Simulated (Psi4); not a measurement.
**triplet SnS: levels of theory compared**

We compute a comparison of 4 runs (UB3LYP/def2-TZVP, UBHLYP/def2-TZVP, UCAM-B3LYP/def2-TZVP, UM06-2X/def2-TZVP) of triplet SnS. 

The results are computed with Psi4 1.11.

## (1) The structure to begin with

SnS: 2 atoms, total charge 0, spin state triplet. SMILES of the parent species: `[S][Sn]`. The bond length is the one measured for the parent species. That shape belongs to the parent species and isn't relaxed for this state.

Bond lengths: S1–Sn2 2.209 Å.

## (2) The energy at UB3LYP/def2-TZVP (core potential) (run 1)

ssn.xyz reads:

```xyz
2
SSn
S      0.000000     0.000000     0.000000
Sn     0.000000     0.000000     2.209026
```

run.py reads:

```python
import numpy as np
from ase.calculators.psi4 import Psi4
from ase.io import read

atoms = read('ssn.xyz')
calc = Psi4(atoms=atoms, method='b3lyp', basis='def2-TZVP', memory='1600MB', num_threads=1, charge=0, multiplicity=3, label='ssn', reference='uks')
calc.psi4.set_options({'puream': True, 'e_convergence': 1e-09, 'd_convergence': 1e-08, 'scf_type': 'pk', 'dft_radial_points': 99, 'dft_spherical_points': 590, 'maxiter': 200})
atoms.calc = calc

print(f'energy: {atoms.get_potential_energy():.6f} eV')
```

The run is started by

```
python run.py
```

ssn.dat:

```text
[...]
    !!!  WARNING: ECP capability is in beta. Please check occupations closely.  !!!
[...]
  Running in c1 symmetry.
[...]
  Nuclear repulsion =   84.322401889267027
[...]
  Multiplicity = 3
[...]
  Nalpha       = 20
  Nbeta        = 18
[...]
    Number of basis functions: 87
[...]
 WARNING: Atomic UHF is not converging! Try casting from a smaller basis or call Rob at CCMST.
   -------------------------
[...]
   @UKS iter   1:  -612.29914783094705   -9.97870e-01   8.44725e-03 DIIS/ADIIS
[...]
   @UKS iter  27:  -612.53104175432043    3.75167e-12   9.94049e-09 DIIS
[...]
   @S^2 Observed:                2.005725225E+00
[...]
    Orbital Energies [Eh]
    ---------------------
    Alpha Occupied:
       1A    -88.877281     2A     -7.955611     3A     -5.926486
       4A     -5.911983     5A     -5.909568     6A     -5.102994
       7A     -3.449774     8A     -3.439662     9A     -3.438155
      10A     -1.033888    11A     -1.028733    12A     -1.025664
      13A     -1.021768    14A     -1.017682    15A     -0.729121
      16A     -0.452022    17A     -0.341288    18A     -0.303112
      19A     -0.284247    20A     -0.148747
    Alpha Virtual:
      21A     -0.110887    22A      0.000006    23A      0.088907
      24A      0.092250    25A      0.118845    26A      0.137235
[...]
  @UKS Final Energy:  -612.53104175432043
   => Energetics <=
    Nuclear Repulsion Energy =             84.3224018892670273
    One-Electron Energy =               -1094.4859209872106476
    Two-Electron Energy =                 433.0582804716398755
    DFT Exchange-Correlation Energy =     -35.4258031280165469
    Empirical Dispersion Energy =           0.0000000000000000
    VV10 Nonlocal Energy =                  0.0000000000000000
    Total Energy =                       -612.5310417543204267
[...]
 Multipole Moments:
 ------------------------------------------------------------------------------------
     Multipole            Electronic (a.u.)      Nuclear  (a.u.)        Total (a.u.)
 ------------------------------------------------------------------------------------
 L = 1.  Multiply by 2.5417464519 to convert [e a0] to [Debye]
 Dipole X            :          0.0000008            0.0000000            0.0000008
 Dipole Y            :         -0.0000116            0.0000000           -0.0000116
 Dipole Z            :         33.6283299          -33.3971580            0.2311719
 Magnitude           :                                                    0.2311719
[...]
```

On the terminal:

```text
energy: -16667.818629 eV
```

Wall time 11 s (1 thread of Intel Xeon 6975P-C (Granite Rapids), shared host); peak memory 0.58 GiB.

## (3) Energy and gradient at UBHLYP/def2-TZVP (core potential) (run 2)

run.py reads:

```python
import psi4

psi4.set_memory(1600000000)
psi4.set_num_threads(1)
psi4.set_output_file('psi4.out', False)

molecule = psi4.geometry("""
0 3
S      0.00000000     0.00000000     0.00000000
Sn     0.00000000     0.00000000     4.17445414
units au
symmetry c1
no_reorient
no_com
""")

psi4.set_options({
    'reference': 'uks',
    'puream': True,
    'e_convergence': 1e-09,
    'd_convergence': 1e-08,
    'scf_type': 'pk',
    'dft_radial_points': 99,
    'dft_spherical_points': 590,
    'maxiter': 200,
})

energy_value, wavefunction = psi4.gradient("bhhlyp/def2-TZVP", return_wfn=True)
psi4.oeprop(wavefunction, "MULLIKEN_CHARGES", "DIPOLE", "WIBERG_LOWDIN_INDICES", title="BHHLYP")
print('gradient / Eh bohr^-1')
print(energy_value.np.round(6))
print(f'energy = {wavefunction.energy():.10f} Eh')
for k, v in sorted(psi4.core.scalar_variables().items()):
    print(f'{k:45s} {v:18.10f}')
```

The run is started by

```
python run.py
```

psi4.out, shortened:

```text
[...]
    !!!  WARNING: ECP capability is in beta. Please check occupations closely.  !!!
[...]
  Running in c1 symmetry.
[...]
  Nuclear repulsion =   84.322401970380739
[...]
  Multiplicity = 3
[...]
  Nalpha       = 20
  Nbeta        = 18
[...]
    Number of basis functions: 87
[...]
   @UKS iter   1:  -612.20562828089169   -1.09293e+00   7.22815e-03 ADIIS/DIIS
[...]
   @UKS iter  23:  -612.37243014012586    3.43903e-10   6.33757e-09 DIIS
[...]
   @S^2 Observed:                2.013495466E+00
[...]
  @UKS Final Energy:  -612.37243014012586
   => Energetics <=
    Nuclear Repulsion Energy =             84.3224019703807386
    One-Electron Energy =               -1094.3359937882287340
    Two-Electron Energy =                 420.2520910232748861
    DFT Exchange-Correlation Energy =     -22.6109293455526306
    Empirical Dispersion Energy =           0.0000000000000000
    VV10 Nonlocal Energy =                  0.0000000000000000
    Total Energy =                       -612.3724301401257435
[...]
  -Total Gradient:
     Atom            X                  Y                   Z
    ------   -----------------  -----------------  -----------------
       1        0.000000008751    -0.000000005765     0.035281052425
       2       -0.000000008761     0.000000005764    -0.035281940602
[...]
 Multipole Moments:
 ------------------------------------------------------------------------------------
     Multipole            Electronic (a.u.)      Nuclear  (a.u.)        Total (a.u.)
 ------------------------------------------------------------------------------------
 L = 1.  Multiply by 2.5417464519 to convert [e a0] to [Debye]
 Dipole X            :          0.0000064            0.0000000            0.0000064
 Dipole Y            :          0.0000011            0.0000000            0.0000011
 Dipole Z            :        -90.7772341           91.8379911            1.0607570
 Magnitude           :                                                    1.0607570
[...]
  Mulliken Charges: (a.u.)
   Center  Symbol    Alpha    Beta     Spin     Total
       1     S     8.55638  7.83246  0.72392 -0.38884
       2    SN    11.44362 10.16754  1.27608  0.38884
   Total alpha = 20.00000, Total beta = 18.00000, Total charge =  0.00000
  Wiberg Bond Indices using Orthogonal Lowdin Orbitals:
  Total Bond Index:
  Irrep: 1 Size: 2 x 2
                 1                   2
[...]
```

The script printed:

```text
gradient / Eh bohr^-1
[[ 0.       -0.        0.035281]
 [-0.        0.       -0.035282]]
energy = -612.3724301401 Eh
CURRENT ENERGY                                   -612.3724301401
CURRENT REFERENCE ENERGY                         -612.3724301401
DD SOLVATION ENERGY                                 0.0000000000
DFT FUNCTIONAL TOTAL ENERGY                      -612.3724301401
DFT TOTAL ENERGY                                 -612.3724301401
DFT VV10 ENERGY                                     0.0000000000
DFT XC ENERGY                                     -22.6109293456
GRID ELECTRONS ALPHA                               19.9999998257
GRID ELECTRONS BETA                                17.9999998282
GRID ELECTRONS TOTAL                               37.9999996539
NUCLEAR REPULSION ENERGY                           84.3224019704
ONE-ELECTRON ENERGY                             -1094.3359937882
PCM POLARIZATION ENERGY                             0.0000000000
PE ENERGY                                           0.0000000000
SCF ITERATION ENERGY                             -612.3724301401
SCF ITERATIONS                                     23.0000000000
SCF TOTAL ENERGY                                 -612.3724301401
TWO-ELECTRON ENERGY                               420.2520910233
XC GRID RADIAL POINTS                              99.0000000000
XC GRID SPHERICAL POINTS                          590.0000000000
XC GRID TOTAL POINTS                           109442.0000000000
```

Wall time 13 s (1 thread of Intel Xeon 6975P-C (Granite Rapids), shared host); peak memory 0.56 GiB.

Run 3 isn't shown in full; the table further down has it.

## (4) The energy at UM06-2X/def2-TZVP (core potential) (run 4)

calc.py reads:

```python
import psi4

psi4.set_memory(1600000000)
psi4.set_num_threads(1)
psi4.core.set_output_file('psi4.out', False)

molecule = psi4.geometry("""
0 3
S      0.000000     0.000000     0.000000
Sn     0.000000     0.000000     2.209026
units angstrom
symmetry c1
no_reorient
no_com
""")

psi4.set_options({
    'basis': 'def2-TZVP',
    'reference': 'uks',
    'puream': True,
    'e_convergence': 1e-09,
    'd_convergence': 1e-08,
    'scf_type': 'pk',
    'dft_radial_points': 99,
    'dft_spherical_points': 590,
    'maxiter': 200,
})

e_tot, wfn = psi4.energy('m06-2x', return_wfn=True)
psi4.oeprop(wfn, 'MULLIKEN_CHARGES', 'QUADRUPOLE', 'WIBERG_LOWDIN_INDICES', title='M06-2X')
print('E =', round(e_tot, 9))
```

The run is started by

```
python calc.py
```

psi4.out, shortened:

```text
[...]
    !!!  WARNING: ECP capability is in beta. Please check occupations closely.  !!!
[...]
  Running in c1 symmetry.
[...]
  Nuclear repulsion =   84.322401889267027
[...]
  Multiplicity = 3
[...]
  Nalpha       = 20
  Nbeta        = 18
[...]
    Number of basis functions: 87
[...]
   @UKS iter   1:  -612.19719110233859   -1.03924e+00   7.29862e-03 DIIS/ADIIS
[...]
   @UKS iter  22:  -612.36392356859255   -3.03544e-11   8.01143e-09 DIIS
[...]
   @S^2 Observed:                2.011922538E+00
[...]
  @UKS Final Energy:  -612.36392356859255
   => Energetics <=
    Nuclear Repulsion Energy =             84.3224018892670273
    One-Electron Energy =               -1094.2488952227952268
    Two-Electron Energy =                 418.4801108549019091
    DFT Exchange-Correlation Energy =     -20.9175410899662353
    Empirical Dispersion Energy =           0.0000000000000000
    VV10 Nonlocal Energy =                  0.0000000000000000
    Total Energy =                       -612.3639235685925541
[...]
 Multipole Moments:
 ------------------------------------------------------------------------------------
     Multipole            Electronic (a.u.)      Nuclear  (a.u.)        Total (a.u.)
 ------------------------------------------------------------------------------------
 L = 1.  Multiply by 2.5417464519 to convert [e a0] to [Debye]
 Dipole X            :          0.0000031            0.0000000            0.0000031
 Dipole Y            :         -0.0000036            0.0000000           -0.0000036
 Dipole Z            :        -90.6291597           91.8379912            1.2088315
 Magnitude           :                                                    1.2088315
 L = 2.  Multiply by 1.3450342976 to convert [e a0^2] to [Debye ang]
 Quadrupole XX       :        -30.5978046            0.0000000          -30.5978046
 Quadrupole XY       :         -0.0878428            0.0000000           -0.0878428
[...]
  Mulliken Charges: (a.u.)
   Center  Symbol    Alpha    Beta     Spin     Total
       1     S     8.50843  7.88609  0.62235 -0.39452
       2    SN    11.49157 10.11391  1.37765  0.39452
   Total alpha = 20.00000, Total beta = 18.00000, Total charge =  0.00000
  Wiberg Bond Indices using Orthogonal Lowdin Orbitals:
  Total Bond Index:
  Irrep: 1 Size: 2 x 2
                 1                   2
[...]
```

On the terminal:

```text
E = -612.363923569
```

Wall time 14 s (1 thread of Intel Xeon 6975P-C (Granite Rapids), shared host); peak memory 0.9 GiB.

## (5) The series

| run | level | task | energy (Eh) | dipole moment (D) | HOMO energy (eV) | ⟨S²⟩ | wall time |
| --- | --- | --- | --- | --- | --- | --- | --- |
| 1 | UB3LYP/def2-TZVP (core potential) | energy | -612.531042 | 0.59 | -4.05 | 2.006 | 11 s |
| 2 | UBHLYP/def2-TZVP (core potential) | gradient | -612.372430 | 2.70 | -5.38 | 2.013 | 13 s |
| 3 | UCAM-B3LYP/def2-TZVP (core potential) | gradient | -612.433377 | 2.57 | -5.72 | 2.011 | 19 s |
| 4 | UM06-2X/def2-TZVP (core potential) | energy | -612.363924 | 3.07 | -5.59 | 2.012 | 14 s |

## (6) Outcome

| quantity | value |
| --- | --- |
| run 4: total energy | -612.36392 Eh |
| run 4: dipole moment | 3.07 D |
| run 4: HOMO energy (highest over α and β) | -5.59 eV |
| run 4: LUMO energy (lowest over α and β) | -4.76 eV |
| run 4: ⟨S²⟩ | 2.012 |

The dipole moment runs from 0.59 D (UB3LYP/def2-TZVP) to 3.07 D (UM06-2X/def2-TZVP). A spread this wide suggests that the runs stand on different electronic states. Totals of different functionals can't be ranked against each other. All runs together took 57 s, the longest 19 s.
